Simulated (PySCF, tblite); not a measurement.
# C2H3F3O2S: deprotonation, NMR shifts, part 3 of 3

tblite 0.8.0 and PySCF 2.14.0. Atoms count from 0.

## 19. Single point (C₂H₂F₃O₂S−): HF/aug-cc-pVDZ

Geometry: PBE0-D3(BJ)/ma-def2-SVP.

The job: settings as JSON, then the geometry in Å.

```
{"job": {"kind": "sp", "xc": "HF", "basis": "aug-cc-pVDZ", "grid": 2}, "charge": -1, "multiplicity": 1}
C     -1.352357    -0.636621    -0.490672
S     -0.216529    -0.502407     0.673669
O     -0.639067     0.365704     1.796605
O      0.475628    -1.779784     0.958929
C      1.285989     0.506076     0.080237
F      2.231408     0.661688     1.017380
F      0.920376     1.737342    -0.314912
F      1.876068    -0.076243    -0.976874
H     -1.974157     0.242340    -0.659278
H     -1.144609    -1.353268    -1.285150
```

Standard output:

```text
final grid: 102136 points
cycle   1  E = -922.1202967806  dE =  2.115e+00  |g| = 1.256e+00  |ddm| = 5.946e+00
cycle   2  E = -922.2755409305  dE = -1.552e-01  |g| = 9.690e-01  |ddm| = 3.348e+00
cycle   3  E = -922.4464234768  dE = -1.709e-01  |g| = 8.888e-02  |ddm| = 1.407e+00
cycle   4  E = -922.4490136809  dE = -2.590e-03  |g| = 2.976e-02  |ddm| = 3.645e-01
cycle   5  E = -922.4492879270  dE = -2.742e-04  |g| = 9.224e-03  |ddm| = 9.380e-02
cycle   6  E = -922.4493163014  dE = -2.837e-05  |g| = 2.437e-03  |ddm| = 2.972e-02
cycle   7  E = -922.4493198280  dE = -3.527e-06  |g| = 7.702e-04  |ddm| = 1.036e-02
cycle   8  E = -922.4493202427  dE = -4.146e-07  |g| = 2.559e-04  |ddm| = 3.093e-03
cycle   9  E = -922.4493202935  dE = -5.084e-08  |g| = 7.100e-05  |ddm| = 1.093e-03
cycle  10  E = -922.4493202970  dE = -3.464e-09  |g| = 2.453e-05  |ddm| = 3.208e-04
converged SCF energy = -922.4493202970
```

Run time: 3.3 s. Hardware: 1 thread of AMD EPYC 7R13, shared host.

## 20. Deprotonation: HF/aug-cc-pVDZ

This step combines the energies above: geometries from PBE0-D3(BJ)/ma-def2-SVP, zero-point and thermal terms from PBE0-D3(BJ)/ma-def2-SVP.

The job: settings as JSON, then the geometry in Å.

```
{"job": {"kind": "ac", "geom": {"xc": "PBE0", "basis": "ma-def2-SVP", "d3": "d3bj", "grid": 1}, "hess": 1, "level": {"xc": "HF", "basis": "aug-cc-pVDZ"}}, "charge": 0, "multiplicity": 1}
C     -1.271681    -0.207004    -0.686794
S     -0.208486    -0.365076     0.729137
O     -0.706059     0.476166     1.809399
O      0.122943    -1.768562     0.935277
C      1.361320     0.463302     0.107120
F      2.259942     0.442245     1.065242
F      1.097080     1.716557    -0.233706
F      1.822914    -0.181113    -0.954674
H     -1.433939     0.857331    -0.896868
H     -2.213827    -0.689598    -0.391164
H     -0.820312    -0.735040    -1.535894
```

Output (the driver's rows laid out field by field):

```text
deprotonation site by site, HF/aug-cc-pVDZ // PBE0-D3(BJ)/ma-def2-SVP

row 1
  formula                 C2H2F3O2S
  charge                  -1
  multiplicity            1
  smiles                  C=[S@](=O)([O-])C(F)(F)F
  kept                    yes
  pieces                  1
  point_group             Cs
  atom                    0
  element                 C
  electronic              1509.53
  enthalpy                1478.17
  free_energy             1447.58
  share_gas               1.0
```

Wall time 7.1 s (1 thread of AMD EPYC 7R13, shared host).

Energy needed to remove a proton (kJ/mol, gas phase, 298 K for the thermal columns):

```
site                   product  electronic  enthalpy  free energy
  C0  C=[S@](=O)([O-])C(F)(F)F      1509.5    1478.2       1447.6
```

## 21. Single point (C₂H₃F₃O₂S): LDA/def2-SVP

Geometry: PBE0-D3(BJ)/ma-def2-SVP.

The job, as its differences from that of step 20:

```diff
@@ -1,2 +1,2 @@
-{"job": {"kind": "ac", "geom": {"xc": "PBE0", "basis": "ma-def2-SVP", "d3": "d3bj", "grid": 1}, "hess": 1, "level": {"xc": "HF", "basis": "aug-cc-pVDZ"}}, "charge": 0, "multiplicity": 1}
+{"job": {"kind": "sp", "xc": "LDA", "basis": "def2-SVP", "grid": 2}, "charge": 0, "multiplicity": 1}
 C     -1.271681    -0.207004    -0.686794
```

Standard output:

```text
coarse grid: 11088 points
cycle   1  E = -920.0484004730  dE =  1.881e+00  |g| = 1.531e+00  |ddm| = 3.921e+00
cycle   2  E = -916.4244307325  dE =  3.624e+00  |g| = 4.454e+00  |ddm| = 5.715e+00
cycle   3  E = -920.4478446429  dE = -4.023e+00  |g| = 4.675e-01  |ddm| = 4.886e+00
cycle   4  E = -920.4712843911  dE = -2.344e-02  |g| = 3.527e-01  |ddm| = 7.813e-01
cycle   5  E = -920.4950973709  dE = -2.381e-02  |g| = 7.625e-02  |ddm| = 3.280e-01
cycle   6  E = -920.4963289248  dE = -1.232e-03  |g| = 2.094e-02  |ddm| = 9.328e-02
cycle   7  E = -920.4964039107  dE = -7.499e-05  |g| = 7.938e-03  |ddm| = 2.030e-02
cycle   8  E = -920.4964155213  dE = -1.161e-05  |g| = 3.466e-03  |ddm| = 8.669e-03
cycle   9  E = -920.4964174654  dE = -1.944e-06  |g| = 1.537e-03  |ddm| = 4.052e-03
final grid: 107512 points
cycle  10  E = -920.5903535546  dE = -3.550e-05  |g| = 6.256e-03  |ddm| = 2.319e-02
cycle  11  E = -920.5903094931  dE =  4.406e-05  |g| = 1.626e-02  |ddm| = 1.921e-02
cycle  12  E = -920.5903596694  dE = -5.018e-05  |g| = 2.486e-03  |ddm| = 1.556e-02
cycle  13  E = -920.5903608217  dE = -1.152e-06  |g| = 4.536e-04  |ddm| = 2.444e-03
cycle  14  E = -920.5903608484  dE = -2.664e-08  |g| = 2.851e-04  |ddm| = 6.301e-04
cycle  15  E = -920.5903608641  dE = -1.578e-08  |g| = 4.219e-05  |ddm| = 2.966e-04
cycle  16  E = -920.5903608644  dE = -2.801e-10  |g| = 1.650e-05  |ddm| = 4.833e-05
converged SCF energy = -920.5903608644
```

It took 10 s on 1 thread of AMD EPYC 7R13, shared host.

## 22. Single point (C₂H₂F₃O₂S−): LDA/def2-SVP

Geometry: PBE0-D3(BJ)/ma-def2-SVP.

The job: settings as JSON, then the geometry in Å.

```
{"job": {"kind": "sp", "xc": "LDA", "basis": "def2-SVP", "grid": 2}, "charge": -1, "multiplicity": 1}
C     -1.352357    -0.636621    -0.490672
S     -0.216529    -0.502407     0.673669
O     -0.639067     0.365704     1.796605
O      0.475628    -1.779784     0.958929
C      1.285989     0.506076     0.080237
F      2.231408     0.661688     1.017380
F      0.920376     1.737342    -0.314912
F      1.876068    -0.076243    -0.976874
H     -1.974157     0.242340    -0.659278
H     -1.144609    -1.353268    -1.285150
```

Standard output:

```text
coarse grid: 10472 points
cycle   1  E = -919.4667984420  dE =  1.784e+00  |g| = 1.546e+00  |ddm| = 3.871e+00
cycle   2  E = -916.2761678802  dE =  3.191e+00  |g| = 4.194e+00  |ddm| = 5.564e+00
cycle   3  E = -919.8704286517  dE = -3.594e+00  |g| = 5.052e-01  |ddm| = 4.786e+00
cycle   4  E = -919.9059940078  dE = -3.557e-02  |g| = 3.146e-01  |ddm| = 8.562e-01
cycle   5  E = -919.9207746315  dE = -1.478e-02  |g| = 1.442e-01  |ddm| = 3.934e-01
cycle   6  E = -919.9259671570  dE = -5.193e-03  |g| = 2.513e-02  |ddm| = 2.014e-01
cycle   7  E = -919.9261071739  dE = -1.400e-04  |g| = 8.417e-03  |ddm| = 3.232e-02
cycle   8  E = -919.9261217810  dE = -1.461e-05  |g| = 1.956e-03  |ddm| = 9.227e-03
cycle   9  E = -919.9261225074  dE = -7.264e-07  |g| = 6.350e-04  |ddm| = 2.478e-03
final grid: 102136 points
cycle  10  E = -920.0205184926  dE = -3.339e-05  |g| = 3.285e-03  |ddm| = 2.091e-02
cycle  11  E = -920.0205147427  dE =  3.750e-06  |g| = 5.817e-03  |ddm| = 6.105e-03
cycle  12  E = -920.0205201347  dE = -5.392e-06  |g| = 7.244e-04  |ddm| = 4.360e-03
cycle  13  E = -920.0205202106  dE = -7.591e-08  |g| = 4.261e-04  |ddm| = 1.157e-03
cycle  14  E = -920.0205202442  dE = -3.354e-08  |g| = 6.767e-05  |ddm| = 4.205e-04
cycle  15  E = -920.0205202448  dE = -5.980e-10  |g| = 3.250e-05  |ddm| = 9.456e-05
converged SCF energy = -920.0205202448
```

It took 8.8 s on 1 thread of AMD EPYC 7R13, shared host.

## 23. Single point (C2H3F3O2S): LDA/def2-SVP in ethanol

Geometry: PBE0-D3(BJ)/ma-def2-SVP.

The job: settings as JSON, then the geometry in Å.

```
{"job": {"kind": "sp", "xc": "LDA", "basis": "def2-SVP", "grid": 2, "solvent": "ethanol"}, "charge": 0, "multiplicity": 1}
C     -1.271681    -0.207004    -0.686794
S     -0.208486    -0.365076     0.729137
O     -0.706059     0.476166     1.809399
O      0.122943    -1.768562     0.935277
C      1.361320     0.463302     0.107120
F      2.259942     0.442245     1.065242
F      1.097080     1.716557    -0.233706
F      1.822914    -0.181113    -0.954674
H     -1.433939     0.857331    -0.896868
H     -2.213827    -0.689598    -0.391164
H     -0.820312    -0.735040    -1.535894
```

Standard output:

```text
final grid: 107512 points
cycle   1  E = -920.6000555287  dE = -1.883e-04  |g| = 7.918e-02  |ddm| = 2.820e-01
cycle   2  E = -920.5933562279  dE =  6.699e-03  |g| = 2.030e-01  |ddm| = 2.667e-01
cycle   3  E = -920.6013836590  dE = -8.027e-03  |g| = 8.301e-03  |ddm| = 1.803e-01
cycle   4  E = -920.6013978532  dE = -1.419e-05  |g| = 4.346e-03  |ddm| = 1.215e-02
cycle   5  E = -920.6014012033  dE = -3.350e-06  |g| = 8.316e-04  |ddm| = 3.540e-03
cycle   6  E = -920.6014013245  dE = -1.212e-07  |g| = 2.204e-04  |ddm| = 8.226e-04
cycle   7  E = -920.6014013343  dE = -9.820e-09  |g| = 7.125e-05  |ddm| = 2.630e-04
converged SCF energy = -920.6014013343
```

Wall time 2.9 s (1 thread of AMD EPYC 7R13, shared host).

## 24. Single point (C₂H₂F₃O₂S−): LDA/def2-SVP in ethanol

Geometry: PBE0-D3(BJ)/ma-def2-SVP.

The job: settings as JSON, then the geometry in Å.

```
{"job": {"kind": "sp", "xc": "LDA", "basis": "def2-SVP", "grid": 2, "solvent": "ethanol"}, "charge": -1, "multiplicity": 1}
C     -1.352357    -0.636621    -0.490672
S     -0.216529    -0.502407     0.673669
O     -0.639067     0.365704     1.796605
O      0.475628    -1.779784     0.958929
C      1.285989     0.506076     0.080237
F      2.231408     0.661688     1.017380
F      0.920376     1.737342    -0.314912
F      1.876068    -0.076243    -0.976874
H     -1.974157     0.242340    -0.659278
H     -1.144609    -1.353268    -1.285150
```

Standard output:

```text
final grid: 102136 points
cycle   1  E = -920.1054324945  dE = -7.245e-04  |g| = 5.064e-02  |ddm| = 2.725e-01
cycle   2  E = -920.1039122809  dE =  1.520e-03  |g| = 1.036e-01  |ddm| = 1.662e-01
cycle   3  E = -920.1059847117  dE = -2.072e-03  |g| = 1.427e-02  |ddm| = 1.027e-01
cycle   4  E = -920.1060278925  dE = -4.318e-05  |g| = 3.645e-03  |ddm| = 1.685e-02
cycle   5  E = -920.1060304398  dE = -2.547e-06  |g| = 9.119e-04  |ddm| = 3.958e-03
cycle   6  E = -920.1060305680  dE = -1.282e-07  |g| = 2.281e-04  |ddm| = 7.867e-04
cycle   7  E = -920.1060305792  dE = -1.117e-08  |g| = 8.037e-05  |ddm| = 3.676e-04
cycle   8  E = -920.1060305805  dE = -1.347e-09  |g| = 2.481e-05  |ddm| = 1.083e-04
converged SCF energy = -920.1060305805
```

It took 2.7 s on 1 thread of AMD EPYC 7R13, shared host.

## 25. Deprotonation: LDA/def2-SVP

This step combines the energies above: geometries from PBE0-D3(BJ)/ma-def2-SVP, zero-point and thermal terms from PBE0-D3(BJ)/ma-def2-SVP.

The job: settings as JSON, then the geometry in Å.

```
{"job": {"kind": "ac", "geom": {"xc": "PBE0", "basis": "ma-def2-SVP", "d3": "d3bj", "grid": 1}, "hess": 1, "level": {"xc": "LDA", "basis": "def2-SVP", "solvents": ["ethanol"]}}, "charge": 0, "multiplicity": 1}
C     -1.271681    -0.207004    -0.686794
S     -0.208486    -0.365076     0.729137
O     -0.706059     0.476166     1.809399
O      0.122943    -1.768562     0.935277
C      1.361320     0.463302     0.107120
F      2.259942     0.442245     1.065242
F      1.097080     1.716557    -0.233706
F      1.822914    -0.181113    -0.954674
H     -1.433939     0.857331    -0.896868
H     -2.213827    -0.689598    -0.391164
H     -0.820312    -0.735040    -1.535894
```

Output (the driver's rows laid out field by field):

```text
deprotonation site by site, LDA/def2-SVP // PBE0-D3(BJ)/ma-def2-SVP

row 1
  formula                 C2H2F3O2S
  charge                  -1
  multiplicity            1
  smiles                  C=[S@](=O)([O-])C(F)(F)F
  kept                    yes
  pieces                  1
  point_group             Cs
  atom                    0
  element                 C
  electronic              1496.12
  enthalpy                1464.76
  free_energy             1434.17
  solution                ethanol 1238.65
  share_gas               1.0
  share_solution          ethanol 1.0
```

Run time: 25 s. Hardware: 1 thread of AMD EPYC 7R13, shared host.

Energy needed to remove a proton (kJ/mol, gas phase, 298 K for the thermal columns):

```
site                   product  electronic  enthalpy  free energy
  C0  C=[S@](=O)([O-])C(F)(F)F      1496.1    1464.8       1434.2
```

Free energies in a continuum (kJ/mol, same sign; the bare proton is left unsolvated, so these are no solution acidities or basicities): ethanol: C0 1238.7.

## 26. What came out

What follows sums up all 3 parts.

```
                                                                       quantity                                                         value
                                      strongest single infrared mode (GFN2-xTB)                                         1309 cm⁻¹, 554 km/mol
                                                   zero-point energy (GFN2-xTB)                                                 36.6 kcal/mol
                                                                    point group                                                            Cs
                                           rotational constants (main isotopes)                                          2.51, 1.53, 1.50 GHz
                            ΔH of deprotonation, C0 (wB97X-D3(BJ)/ma-def2-TZVP)                                                 1464.5 kJ/mol
shieldings of C, H, S, O, F (PBE0/pcSseg-1, a mean where the table joins atoms)  C4 57.5, C0 144.5, H8 28.4, S1 183.1, O2 116.0, F5 269.6 ppm
                                       ΔH of deprotonation, C0 (HF/aug-cc-pVDZ)                                                 1478.2 kJ/mol
                                         ΔH of deprotonation, C0 (LDA/def2-SVP)                                                 1464.8 kJ/mol
```

What this shows: No mode is imaginary among the 27: a minimum at this level. The strongest single mode, at 1309 cm⁻¹, has its largest shares on S1, O3 and O2 (the list is cut at 3 atoms). GFN2-xTB is a fitted tight-binding method: band positions and strengths are rough. Its intensities can rank the bands wrongly. The optimisation took 5 steps and gained 0.114 eV; among the close pairs (by a distance rule), S1–O2 changed most, from 1.425 to 1.457 Å (PBE0/ma-def2-SVP). The ΔH of deprotonation at C0 is 1464.5 kJ/mol at wB97X-D3(BJ)/ma-def2-TZVP; zero-point and thermal terms move it by -31.3 kJ/mol from the electronic value. At PBE0/pcSseg-1: The largest span, 345 ppm, is at S1, where the paramagnetic term is -868 ppm. def2-SVP has no diffuse functions, so free anions lie too high and their energies here are off.
